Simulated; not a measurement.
# B: from a guess to a relaxed structure, part 3 of 3

Where does this trial cell of B go when cell and atoms are let free?

DFT PBE, scalar-relativistic, plane waves, PAW. The steps go on from the part before.

## 5. Relaxing again on a mesh for the new cell

The input, input.yaml:

```yaml
crystal:
  lattice:
    - [1.5860567574, 0.0, 0.0]
    - [0.0, 2.3461383007, 0.0]
    - [0.0, 0.0, 2.3388945282]
  atoms:
    - { symbol: B, position: [0.0, 0.0, 0.5] }
basis:
  ecutwfc: 420
kpoints:
  mp_grid: { grid: [34, 24, 24] }
hamiltonian:
  xc: pbe
scf:
  occupations: { method: gaussian, width: 0.1 }
output:
  forces: true
  stress: true
  eigenvalues: true
  write_density: true
  write_potential: true
  elf: true
  volumetric_format: npy
relax:
  adjacent_minimum: "off"
  f_tol: 0.01
  max_steps: 80
  cell: { stress_tol: 0.05 }
```

On the command line:

```sh
> dft run input.yaml --threads 1 --pin off --max-ram 2560MiB --backend cpu --events-out ev --progress --plain --runs-dir out
```

The log of the run, shortened:

```text
Warning: RAYON_NUM_THREADS=1 ignored (pool sized by the plan → 1); use --threads N
[...]
Pseudopotentials: kind: paw
Pseudopotential: B, paw, valence charge 3, recommended cutoff 420 eV (normal), B.paw
Functional definition: PBE
[...]
Crystal: 1 atoms, lattice volume = 8.703 Å³
Basis set: ecut = 420 eV, 177 PW (Γ), exchange–correlation on 24×32×32 points (8 copies of the dense FFT grid, shifted against one another)
[...]
  k-point 0: bands = ["-6.3323", "12.0306", "12.1231", "21.9352", "23.0472", "33.9766"]
[...]
--- Relaxed structure (3 steps of the walk, 3 accepted, 1 SCFs on fresh bases) ---
  F+E_penalty+E_count = -154.85941855 eV   max|allowed force component| = 0.000e0 eV/Å   (the final SCF, on the basis selected at the relaxed cell)
  cell:  # Å, volume = 8.7277 Å³
    - [1.5858229544810838, 0.0, 0.0]
    - [0.0, 2.349297733193993, 0.0]
    - [0.0, 0.0, 2.3426584056810262]
  atoms:
    - { symbol: B, position: [0.0, 0.0, 0.49999999999999994] }
```

Wall time 96 s (1 thread of Arm Neoverse N1, shared host); peak memory 0.58 GiB.

Step by step:

| step | E - E(step 1) (eV/cell) | largest force component (eV/Å) | pressure (GPa) | volume (Å³) |
| --- | --- | --- | --- | --- |
| 1 | 0.0000 | 0.0000 | 0.08 | 8.70 |
| 2 | 0.0000 | 0.0000 | 0.05 | 8.72 |
| 3 | 0.0000 | 0.0000 | -0.01 | 8.73 |
| 4 | 0.0000 | 0.0000 | -0.01 | 8.73 |

Step 1 is the start. Step 4 repeats the geometry before it on a plane-wave basis chosen anew for that cell, so its energy need not be comparable with the rows above.

|  | before | after | change |
| --- | --- | --- | --- |
| a (Å) | 1.586 | 1.586 | 0.0 % |
| b (Å) | 2.346 | 2.349 | +0.1 % |
| c (Å) | 2.339 | 2.343 | +0.2 % |
| volume (Å³/atom) | 8.70 | 8.73 | +0.3 % |
| shortest distance (Å) | 1.586 | 1.586 | 0.0 % |
| space group (0.01 Å) | P4/mmm | P4/mmm | same |

Density in a lattice plane of the grid's cell (edges 1.59 and 2.34 Å, at 0.000 of the third edge), which holds B.

Values in e/Å³, 12 rows by 8 columns:
```
0.28 0.28 0.28 0.27 0.27 0.27 0.28 0.28
0.37 0.37 0.38 0.38 0.38 0.38 0.38 0.37
0.49 0.52 0.56 0.57 0.57 0.57 0.56 0.52
0.51 0.62 0.78 0.84 0.83 0.84 0.78 0.62
0.36 0.60 0.96 1.09 1.08 1.09 0.96 0.60
0.25 0.55 1.02 1.19 1.19 1.19 1.02 0.55
0.36 0.60 0.96 1.09 1.08 1.09 0.96 0.60
0.51 0.62 0.78 0.84 0.83 0.84 0.78 0.62
0.49 0.52 0.56 0.57 0.57 0.57 0.56 0.52
0.37 0.37 0.38 0.38 0.38 0.38 0.38 0.37
0.28 0.28 0.28 0.27 0.27 0.27 0.28 0.28
0.25 0.25 0.24 0.24 0.24 0.24 0.24 0.25
```
Columns run along the first of these edges and rows up along the second, over one cell in 8 and 12 even steps from the bottom left corner. Atoms in the plane (fractional): B at (0.00, 0.50).

ELF in the same plane.

Ten even steps from '0' (0.00) to '9' (0.95):
```
4444444444444444
4445555555555544
5555666666666555
4456677787776654
3446788898887644
1235789999987532
0125789999987521
0014789999987410
0014789999987410
0014789999987410
0014789999987410
0014789999987410
0125789999987521
1235789999987532
3446788898887644
4456677787776654
5555666666666555
4445555555555544
4444444444444444
4444333333333444
```
Columns run along the first of these edges and rows up along the second, over one cell in 16 and 20 even steps from the bottom left corner. Atoms in the plane (fractional): B at (0.00, 0.50).

Both are smooth fields of the valence electrons: close to the nuclei they are not physical.

The highest ELF values outside the cores: 0.95 on the B–B line, 0.6 Å from B.

## 6. Changed: mp_grid.grid [12, 8, 8], lower_state_search light

The input, input.yaml:

```yaml
crystal:
  lattice:
    - [1.5858229545, 0.0, 0.0]
    - [0.0, 2.3492977332, 0.0]
    - [0.0, 0.0, 2.3426584057]
  atoms:
    - { symbol: B, position: [0.0, 0.0, 0.5] }
basis:
  ecutwfc: 420
kpoints:
  mp_grid: { grid: [12, 8, 8] }
hamiltonian:
  xc: pbe
scf:
  occupations: { method: gaussian, width: 0.1 }
  lower_state_search: light
output:
  forces: true
  eigenvalues: true
  stress: true
```

On the command line:

```sh
> dft run input.yaml --threads 1 --pin off --max-ram 2560MiB --backend cpu --events-out ev --progress --plain --runs-dir out
```

The log of the run, shortened:

```text
Warning: RAYON_NUM_THREADS=1 ignored (pool sized by the plan → 1); use --threads N
[...]
[... 3 set-up lines as earlier in the session ...]
[...]
Crystal: 1 atoms, lattice volume = 8.728 Å³
Basis set: ecut = 420 eV, 177 PW (Γ), exchange–correlation on 24×32×32 points (8 copies of the dense FFT grid, shifted against one another)
[...]
Entropy (-TS):   -0.001216 eV (-1.216 meV/atom)
Fermi energy:    7.629140 eV
[...]
--- Forces (eV/Å), atoms counted from 1 ---
  atom   1  B      0.00000000     0.00000000     0.00000000
[...]
--- Stress (GPa, compression-positive) ---
       -3.536384      -0.000000      -0.000000
       -0.000000       2.411056       0.000000
       -0.000000       0.000000       2.336026
  P = ⅓ Tr σ = 0.4036 GPa (4.036 kbar)
--- Band table (eV; the first three rows and the last of 175) ---
  k-point 0: bands = ["-6.3283", "12.0353", "12.1277", "21.9371", "23.0540", "33.9875"]
[...]
```

It took 1.4 s on 1 thread of Arm Neoverse N1, shared host; peak memory 0.23 GiB.

```csv
run,ending,energy change,pressure (GPa),gap (eV),force (eV/Å),cycles,time
step 5,converged,0,0.0,0.00,0.00,-,96 s
variant,converged,-6.2 meV/atom,0.4,0.00,0.00,6,1.4 s
```


## 7. Results

The summary covers parts 1 to 3. Changes of volume or cell count from the first structure of part 1.

| quantity | value |
| --- | --- |
| symmetry at the end (tolerance 0.05 Å) | space group P4/mmm (No. 123) |
| conventional cell | a = 2.346 Å, b = 2.346 Å, c = 1.586 Å, α = 90.00°, β = 90.00°, γ = 90.00° |
| volume | 8.73 Å³/atom |
| energy over the standard state | +1.06 eV/atom |
| gap on the mesh | none (metal) |

What this shows: The symmetry goes from space group Pmmm (No. 47) to space group P4/mmm (No. 123) (read at 0.05 Å; 0.001 Å gives Pmmm (No. 47)), and the volume per atom grows by 7.8 % from the first guess. It lies above the element's standard state, so it is metastable at best. No finished test with a distortion of lower symmetry is shown, so the end may be a saddle point.
